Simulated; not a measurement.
# C4H10S (2-methyl-2-propanethiol): PBE0/6-31G(d) (spherical functions)

What is the electronic atomisation energy of C4H10S (2-methyl-2-propanethiol) at PBE0/6-31G* (spherical functions)? 

The results are computed with an electronic-structure code.

54 further runs of the same task are left out: 54 set aside as unsound or not needed. Runs told in other sessions of the task aren't counted.

### Step 1. The system as given

C4H10S has 15 atoms, charge 0, and is taken as a singlet. As SMILES, `CC(C)(C)S`. The shape is that of a PBE0-D4/def2-TZVP optimisation. This is one conformer, not always the lowest.

Bond lengths: C1–C2 1.521 Å, C2–C3 1.524 Å, C2–C4 1.521 Å, C2–S5 1.836 Å, C1–H6 1.091 Å, C1–H7 1.093 Å, C1–H8 1.095 Å, C3–H9 1.092 Å, C3–H10 1.092 Å, C3–H11 1.093 Å, C4–H12 1.095 Å, C4–H13 1.091 Å, C4–H14 1.093 Å, S5–H15 1.343 Å. Some angles: C1–C2–C3 110.4°, C1–C2–C4 110.7°, C1–C2–S5 110.1°, C3–C2–C4 110.4°, C3–C2–S5 105.1°, C4–C2–S5 110.1°, C2–C1–H6 111.0°, C2–C1–H7 111.2°, C2–C1–H8 110.0°, C2–C3–H9 111.2°.

### Step 2. The energy at PBE0/6-31G(d) (spherical functions)

input.yaml reads:

```yaml
crystal:
  periodic: [false, false, false]
  atoms:
    - {symbol: C, position_ang: [-1.294560, 0.271770, 0.558460]}
    - {symbol: C, position_ang: [0.117550, 0.180400, -0.000410]}
    - {symbol: C, position_ang: [1.065180, -0.394480, 1.045110]}
    - {symbol: C, position_ang: [0.142770, -0.669650, -1.261950]}
    - {symbol: S, position_ang: [0.763880, 1.861190, -0.359340]}
    - {symbol: H, position_ang: [-1.320920, 0.889740, 1.457310]}
    - {symbol: H, position_ang: [-1.980960, 0.705210, -0.172720]}
    - {symbol: H, position_ang: [-1.662210, -0.728010, 0.812930]}
    - {symbol: H, position_ang: [1.069950, 0.214040, 1.952100]}
    - {symbol: H, position_ang: [2.086870, -0.453240, 0.663460]}
    - {symbol: H, position_ang: [0.743520, -1.404280, 1.314200]}
    - {symbol: H, position_ang: [-0.201170, -1.684750, -1.036700]}
    - {symbol: H, position_ang: [1.151250, -0.729060, -1.674200]}
    - {symbol: H, position_ang: [-0.514930, -0.255640, -2.029860]}
    - {symbol: H, position_ang: [-0.166220, 2.196760, -1.268390]}
basis:
  gaussian: {orbitals: 6-31G_st_-spherical.json}
hamiltonian: {xc: {name: PBE0}}
accuracy: high
output: {orbitals: {seedname: orbitals}}
```

The basis set 6-31G* is read from a file made from the Basis Set Exchange's data (not shown).

The run is started by

```sh
$ dft run input.yaml --threads 1 --pin off --max-ram 3480MiB --events-out events.jsonl --progress --plain --runs-dir runs
```

What it wrote:

```text
Warning: RAYON_NUM_THREADS=1 ignored (pool sized by the plan → 1); use --threads N
Functional definition: PBE0
  name "PBE0"
  parameter a = 0.25
  parameter kappa = 0.804
  parameter beta = 0.06672455060314922
  exchange = (1 - a)*pbe_x(kappa = kappa, mu = beta*pi^2/3) + a*exact_x
  correlation = pbe_c(beta = beta)
2404 factors; integrals over basis functions are off by at most 3.7e-9 eV
mean field evaluation 1: about -15130.4795 eV, gradient 5.1e1 eV
mean field evaluation 2: about -15128.6980 eV, gradient 5.6e1 eV
mean field evaluation 4: about -15136.7886 eV, gradient 1.7e0 eV
mean field evaluation 8: about -15137.1850 eV, gradient 2.1e-1 eV
mean field evaluation 16: about -15137.1851 eV, gradient 5.0e-5 eV
mean field -15137.18512112 eV, -556.2812928487 hartree, gradient 4.5e-8 eV, S^2 0.000000; 0 other end points of the search recorded, 0 dependent functions left out
reference -15137.18512316 eV, -556.2812929234 hartree; 25, 25 occupied and 69, 69 virtual orbitals, 2404 factors
Total energy: -15137.18512316 eV, -556.2812929234 hartree
```

It took 14 s on 1 thread of Arm Neoverse V1, shared host; peak memory 0.38 GiB.

### Step 3. The C atom, same level

in.yaml reads:

```yaml
crystal:
  periodic: [false, false, false]
  atoms:
    - {symbol: C, position_ang: [0.000000, 0.000000, 0.000000]}
basis:
  gaussian:
    orbitals: 6-31G_st_-spherical.json
magnetization:
  spin_polarized: true
  initial_magnetization: 2
hamiltonian:
  xc: {name: PBE0}
accuracy: high
```

The basis set 6-31G* is read from a file made from the Basis Set Exchange's data (not shown).

Run the same way, it converges to -37.79246 Eh (log not shown).

### Step 4. The H atom at the same level

in.yaml reads:

```yaml
basis:
  gaussian:
    orbitals: "6-31G*"
crystal:
  periodic: [false, false, false]
  atoms:
    - {symbol: H, position_ang: [0.000000, 0.000000, 0.000000]}
magnetization:
  spin_polarized: true
  initial_magnetization: 1
hamiltonian:
  xc: pbe0
accuracy: high
```

The run is started by

```sh
$ dft run in.yaml --threads 1 --pin off --max-ram 3480MiB --events-out events.jsonl --progress --plain --runs-dir runs
```

What it wrote, shortened:

```text
Warning: RAYON_NUM_THREADS=1 ignored (pool sized by the plan → 1); use --threads N
[... 7 set-up lines as earlier in the session ...]
3 factors; integrals over basis functions are off by at most 5.4e-10 eV
mean field evaluation 1: about -13.5805 eV, gradient 4.1e-1 eV
mean field evaluation 2: about -13.5821 eV, gradient 3.1e-2 eV
mean field evaluation 4: about -13.5815 eV, gradient 2.3e-5 eV
mean field evaluation 8: about -13.5815 eV, gradient 1.4e-10 eV
mean field -13.58145828 eV, -0.4991093860 hartree, gradient 1.2e-9 eV, S^2 0.750000; 0 other end points of the search recorded, 0 dependent functions left out
reference -13.58145949 eV, -0.4991094305 hartree; 1, 0 occupied and 1, 2 virtual orbitals, 3 factors
Total energy: -13.58145949 eV, -0.4991094305 hartree
```

It took 0.1 s on 1 thread of Arm Neoverse V1, shared host.

### Step 5. The S atom at the same level

run.yaml reads:

```yaml
crystal:
  periodic: [false, false, false]
  atoms:
    - {symbol: S, position_ang: [0.000000, 0.000000, 0.000000]}
basis:
  gaussian:
    orbitals: 6-31G_st_-spherical.json
magnetization:
  spin_polarized: true
  initial_magnetization: 2
hamiltonian:
  xc: pbe0
accuracy: high
```

The basis set 6-31G* is read from a file made from the Basis Set Exchange's data (not shown).

Run the same way, it converges to -397.94477 Eh (log not shown).

### Step 6. What came out

At PBE0/6-31G* (spherical functions):

```
                     quantity          value
       molecule: total energy  -556.28129 Eh
        molecule: HOMO energy       -6.57 eV
        molecule: LUMO energy        0.98 eV
      molecule: HOMO–LUMO gap        7.55 eV
         C atom: total energy   -37.79246 Eh
                 C atom: ⟨S²⟩          2.002
         H atom: total energy    -0.49911 Eh
                 H atom: ⟨S²⟩          0.750
         S atom: total energy  -397.94477 Eh
                 S atom: ⟨S²⟩          2.002
electronic atomisation energy      59.201 eV
```

**Reading.** Taking the molecule apart into free atoms costs 59.20 eV (1365 kcal/mol), before zero-point energy and without spin-orbit coupling.
